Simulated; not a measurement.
# CH6GeO (SMILES C[O][GeH3]) at RPA@PBE0/cc-pVDZ

What is the vertical ionisation energy of CH6GeO at RPA@PBE0/cc-pVDZ? 

The results are computed with an electronic-structure code.

64 further runs of the same task are left out: 64 set aside as unsound or not needed.

### 1 The system as given

CH6GeO has 9 atoms, charge 0, and is taken as a singlet. As SMILES, `C[O][GeH3]`. Geometry: relaxed at PBE0-D4/def2-TZVP.

Bond lengths: C1–O2 1.406 Å, O2–Ge3 1.779 Å, C1–H4 1.093 Å, C1–H5 1.099 Å, C1–H6 1.099 Å, Ge3–H7 1.542 Å, Ge3–H8 1.531 Å, Ge3–H9 1.542 Å. Some angles: C1–O2–Ge3 117.8°, O2–C1–H4 108.1°, O2–C1–H5 112.2°, O2–C1–H6 112.2°, O2–Ge3–H7 108.9°, O2–Ge3–H8 104.9°, O2–Ge3–H9 108.9°, H4–C1–H5 108.0°, H4–C1–H6 108.0°, H5–C1–H6 108.1°.

### 2 A single-point energy at RPA@PBE0/cc-pVDZ

File job.yaml:

```yaml
crystal:
  periodic: [false, false, false]
  atoms:
    - {symbol: C, position_ang: [-0.461600, 0.939500, -0.879600]}
    - {symbol: O, position_ang: [-0.657300, -0.383600, -0.447300]}
    - {symbol: Ge, position_ang: [0.409500, -1.004400, 0.834300]}
    - {symbol: H, position_ang: [-1.194400, 1.152600, -1.661500]}
    - {symbol: H, position_ang: [0.540900, 1.094500, -1.301500]}
    - {symbol: H, position_ang: [-0.607700, 1.666800, -0.069200]}
    - {symbol: H, position_ang: [1.870200, -0.939000, 0.345100]}
    - {symbol: H, position_ang: [-0.054100, -2.444000, 1.070300]}
    - {symbol: H, position_ang: [0.242900, -0.128600, 2.092200]}
basis:
  gaussian:
    orbitals: cc-pVDZ
magnetization:
  spin_polarized: false
hamiltonian:
  xc: pbe0
correlation:
  method: rpa
  frozen_orbitals: {C: 1, Ge: 9, H: 0, O: 1}
accuracy: high
```

On the command line:

```bash
$ dft run job.yaml --threads 1 --pin off --max-ram 3480MiB --events-out events.jsonl --progress --plain --runs-dir runs
```

Standard output:

```text
Warning: RAYON_NUM_THREADS=1 ignored (pool sized by the plan → 1); use --threads N
Functional definition: PBE0
  name "PBE0"
  parameter a = 0.25
  parameter kappa = 0.804
  parameter beta = 0.06672455060314922
  exchange = (1 - a)*pbe_x(kappa = kappa, mu = beta*pi^2/3) + a*exact_x
  correlation = pbe_c(beta = beta)
2014 factors; integrals over basis functions are off by at most 4.4e-9 eV
mean field evaluation 1: about -59684.5258 eV, gradient 4.2e1 eV
mean field evaluation 2: about -59684.6998 eV, gradient 4.2e1 eV
mean field evaluation 4: about -59688.1511 eV, gradient 8.8e0 eV
mean field evaluation 8: about -59688.3099 eV, gradient 3.7e-1 eV
mean field evaluation 16: about -59688.3102 eV, gradient 8.7e-6 eV
mean field -59688.31020305 eV, -2193.5049417725 hartree, gradient 2.5e-8 eV, S^2 0.000000; 0 other end points of the search recorded, 0 dependent functions left out
11 core orbitals not correlated: weight in the atoms' cores, before any rotation towards them, 1.000 or more for the frozen orbitals, at most 0.000 for the correlated occupied ones
reference -59634.64609906 eV, -2191.5328223254 hartree; 15, 15 occupied and 59, 59 virtual orbitals, 2014 factors
Total energy: -59653.61723321 eV, -2192.2299986465 hartree
```

It took 11 s on 1 thread of Arm Neoverse V2, shared host; peak memory 0.3 GiB.

### 3 The doublet cation

File in.yaml:

```yaml
crystal:
  periodic: [false, false, false]
  atoms:
    - {symbol: C, position_ang: [-0.461600, 0.939500, -0.879600]}
    - {symbol: O, position_ang: [-0.657300, -0.383600, -0.447300]}
    - {symbol: Ge, position_ang: [0.409500, -1.004400, 0.834300]}
    - {symbol: H, position_ang: [-1.194400, 1.152600, -1.661500]}
    - {symbol: H, position_ang: [0.540900, 1.094500, -1.301500]}
    - {symbol: H, position_ang: [-0.607700, 1.666800, -0.069200]}
    - {symbol: H, position_ang: [1.870200, -0.939000, 0.345100]}
    - {symbol: H, position_ang: [-0.054100, -2.444000, 1.070300]}
    - {symbol: H, position_ang: [0.242900, -0.128600, 2.092200]}
basis:
  gaussian:
    orbitals: cc-pVDZ
total_charge: 1
magnetization:
  spin_polarized: true
  initial_magnetization: 1
hamiltonian:
  xc: pbe0
correlation:
  method: rpa
  frozen_orbitals: {C: 1, Ge: 9, H: 0, O: 1}
accuracy: high
```

On the command line:

```bash
$ dft run in.yaml --threads 1 --pin off --max-ram 3480MiB --events-out events.jsonl --progress --plain --runs-dir runs
```

Standard output, shortened:

```text
Warning: RAYON_NUM_THREADS=1 ignored (pool sized by the plan → 1); use --threads N
[... 2 set-up lines as earlier in the session ...]
[...]
2015 factors; integrals over basis functions are off by at most 4.4e-9 eV
[...]
mean field -59678.45554190 eV, -2193.1427896549 hartree, gradient 8.8e-8 eV, S^2 0.756391; 4 other end points of the search recorded, 0 dependent functions left out
11 core orbitals not correlated: weight in the atoms' cores, before any rotation towards them, 1.000 or more for the frozen orbitals, at most 0.000 for the correlated occupied ones
reference -59625.15976126 eV, -2191.1842058414 hartree; 15, 14 occupied and 59, 60 virtual orbitals, 2015 factors
Total energy: -59643.59672324 eV, -2191.8617516973 hartree
```

Run time: 23 s. Hardware: 1 thread of Arm Neoverse V2, shared host; peak memory 0.61 GiB.

### 4 Outcome

Level: RPA@PBE0/cc-pVDZ, 11 core orbitals frozen.

| quantity | value |
| --- | --- |
| singlet CH6GeO: total energy | -2192.23000 Eh |
| singlet CH6GeO: RPA correlation energy (valence) | -697.2 mEh |
| doublet cation: total energy | -2191.86175 Eh |
| doublet cation: RPA correlation energy (valence) | -677.5 mEh |
| doublet cation: ⟨S²⟩ of the reference determinant | 0.756 |
| vertical ionisation energy (to the doublet cation) | 10.021 eV |

What this shows: Removing an electron at fixed nuclei costs 10.02 eV (967 kJ/mol).
